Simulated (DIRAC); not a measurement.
**ClGe+: M06-L/aug-cc-pVDZ (ECP-SO, core potential, basis special Ge:aug-cc-pVDZ-PP)**

What is the energy change on altering one bond length of ClGe+ at M06-L/aug-cc-pVDZ (ECP-SO, core potential, basis special Ge:aug-cc-pVDZ-PP)? 

Program for the calculation: DIRAC 26.1 (patched).

## (1) The structure to begin with

ClGe+: 2 atoms, total charge +1, spin state singlet.

Bond lengths: Ge1–Cl2 2.099 Å.

## (2) A point of an energy scan at M06-L/aug-cc-pVDZ (ECP-SO, core potential, basis special Ge:aug-cc-pVDZ-PP)

mol.mol reads:

```
DIRAC
ClGe
aug-cc-pVDZ
C   2  1           
       32.    1
Ge        0.00000000      0.00000000      0.00000000
LARGE BASIS aug-cc-pVDZ-PP
ECPLIB ECPDS10MDFSO
       17.    1
Cl        0.00000000      0.00000000      3.96659857
LARGE BASIS aug-cc-pVDZ
FINISH
```

dft.inp reads:

```
**DIRAC
.TITLE
 ClGe
.WAVE FUNCTION
**HAMILTONIAN
.ECP
.DFTAUTO
M06L
**WAVE FUNCTION
.SCF
**END OF INPUT
```

Started as:

```sh
$ pam --inp=dft.inp --mol=mol.mol --noarch --mw=122 --aw=276
```

The program printed (excerpt; [...] marks lines left out):

```text
[...]
It.    1    -203.3563946406      0.00D+00  0.00D+00  0.00D+00               0.05211800s   Atom. scrpot
[...]
It.   17    -754.5886264528      3.98D-12  8.46D-07  3.79D-08   DIIS   9    0.49100000s   LL
[...]
* Convergence after   17 iterations.
[...]
                                   TOTAL ENERGY
                                   ------------
   Charge of molecule : 1
   Electronic energy                        :    -848.87595939056496
   Other contributions to the total energy
   Nuclear repulsion energy                 :      94.28733293775176
[...]
   Total energy                             :    -754.58862645281317
[...]
  * Closed shell, f = 1.0000
-101.4456811086636  ( 2)     -9.6666435493083  ( 2)     -7.3703501011402  ( 2)     -7.3661395037379  ( 2)     -6.6427823757193  ( 2)
  -4.8302587789285  ( 2)     -4.6679256917814  ( 2)     -1.4426986519898  ( 2)     -1.4259596230332  ( 2)     -1.0438867395514  ( 2)
  -0.7353033741886  ( 2)     -0.5580975258900  ( 2)     -0.5568160797475  ( 2)
  * Virtual eigenvalues, f = 0.0000
[...]
  * Closed shell, f = 1.0000
  -7.3661395037375  ( 2)     -4.6732678996602  ( 2)     -1.4468465552143  ( 2)     -1.4265682682630  ( 2)     -0.5568690219405  ( 2)
  * Virtual eigenvalues, f = 0.0000
  -0.3692137252405  ( 2)     -0.1023772455486  ( 2)     -0.0725706818836  ( 2)     -0.0461977321153  ( 2)     -0.0229024845341  ( 2)
   0.1161531737692  ( 2)      0.1611838320616  ( 2)      0.1844465648179  ( 2)      0.2858171173958  ( 2)      0.3844173228861  ( 2)
[...]
  * Closed shell, f = 1.0000
  -1.4307927013428  ( 2)
  * Virtual eigenvalues, f = 0.0000
  -0.0724365246558  ( 2)      0.1161579421769  ( 2)      0.2864674769329  ( 2)      0.9116515894405  ( 2)
[...]
* HOMO - LUMO gap:
    E(LUMO) :    -0.37416260 au (symmetry E1 )
  - E(HOMO) :    -0.55681608 au (symmetry E1 )
  ------------------------------------------
    gap     :     0.18265348 au
[...]
```

Wall time 8.4 s (1 thread of Arm Neoverse V1, shared host); peak memory 0.073 GiB.

## (3) The distorted shape: a single-point energy at M06-L/aug-cc-pVDZ (ECP-SO, core potential, basis special Ge:aug-cc-pVDZ-PP)

ClGe.mol reads:

```
DIRAC
ClGe
basis from the library
C   2  1           A
       32.    1
Ge        0.00000000      0.00000000     -0.20460000
LARGE BASIS aug-cc-pVDZ-PP
ECPLIB ECPDS10MDFSO
       17.    1
Cl        0.00000000      0.00000000      2.04600000
LARGE BASIS aug-cc-pVDZ
FINISH
```

calc.inp reads:

```
**DIRAC
.WAVE FUNCTION
.PROPERTIES
**HAMILTONIAN
.ECP
.DFTAUTO
M06L
**WAVE FUNCTION
.SCF
**PROPERTIES
.DIPOLE
*END OF INPUT
```

Started as:

```sh
$ pam --inp=calc.inp --mol=ClGe.mol --noarch --mw=122 --aw=276
```

The program printed (excerpt; [...] marks lines left out):

```text
[...]
   for large components
[...]
Full group is:  C(oo,v)
Represented as: C2v
[...]
   *************************** Hamiltonian defined ***************************
[...]
* Using the automatic differentiation xc functional:
[...]
   Total charge of atoms =  39
[...]
 * Number of fermion irreps: 1
[...]
It.    1    -209.0224682126      0.00D+00  0.00D+00  0.00D+00               0.05208100s   Atom. scrpot
[...]
It.   25    -754.5810117321      3.87D-12 -5.95D-08  3.35D-08   DIIS   9    0.49000000s   LL
[...]
* Convergence after   25 iterations.
[...]
                                   TOTAL ENERGY
                                   ------------
   Charge of molecule : 1
   Electronic energy                        :    -842.51857360160648
   Other contributions to the total energy
   Nuclear repulsion energy                 :      87.93756186948191
[...]
   Total energy                             :    -754.58101173212458
[...]
  * Closed shell, f = 1.0000
-101.4312819206193  ( 2)     -9.6495866658931  ( 2)     -7.3537101459607  ( 2)     -7.3492032656612  ( 2)     -6.6546032092189  ( 2)
  -4.8420243251267  ( 2)     -4.6797784276793  ( 2)     -1.4535501548064  ( 2)     -1.4364757647393  ( 2)     -1.0130997350699  ( 2)
  -0.7329672119347  ( 2)     -0.5538927230644  ( 2)     -0.5323439165253  ( 2)
  * Virtual eigenvalues, f = 0.0000
[...]
  * Closed shell, f = 1.0000
  -1.4423243288953  ( 2)
  * Virtual eigenvalues, f = 0.0000
  -0.0705774660513  ( 2)      0.1257481482931  ( 2)      0.2812030001778  ( 2)      0.9256196640439  ( 2)
[...]
* HOMO - LUMO gap:
    E(LUMO) :    -0.38468490 au (symmetry E1 )
  - E(HOMO) :    -0.53194839 au (symmetry E1 )
  ------------------------------------------
    gap     :     0.14726350 au
[...]
* Dipole moment:
          Electronic               Nuclear                  Total
          contribution             contribution             contribution
----------------------------------------------------------------------------
x         0.00000000 Debye         0.00000000 Debye         0.00000000 Debye
y         0.00000000 Debye         0.00000000 Debye         0.00000000 Debye
z       -51.69111997 Debye        48.38135723 Debye        -3.30976274 Debye
----------------------------------------------------------------------------
[...]
```

Wall time 12 s (1 thread of Arm Neoverse V1, shared host); peak memory 0.073 GiB.

## (4) What came out

At M06-L/aug-cc-pVDZ (ECP-SO, core potential, basis special Ge:aug-cc-pVDZ-PP):

| quantity | value |
| --- | --- |
| run 1, M06-L/aug-cc-pVDZ: total energy | -754.58863 Eh |
| run 1, M06-L/aug-cc-pVDZ: HOMO energy | -15.15 eV |
| run 1, M06-L/aug-cc-pVDZ: LUMO energy | -10.18 eV |
| run 1, M06-L/aug-cc-pVDZ: HOMO–LUMO gap | 4.97 eV |
| distorted shape: total energy | -754.58101 Eh |
| distorted shape: HOMO energy | -14.48 eV |
| distorted shape: LUMO energy | -10.47 eV |
| distorted shape: HOMO–LUMO gap | 4.01 eV |
| energy change with the Ge1–Cl2 bond stretched from 2.099 to 2.251 Å | 0.207 eV |

With the Ge1–Cl2 bond stretched from 2.099 to 2.251 Å the energy rises by 0.21 eV (20.0 kJ/mol). The first shape isn't relaxed at this level, so the change isn't measured from a minimum.
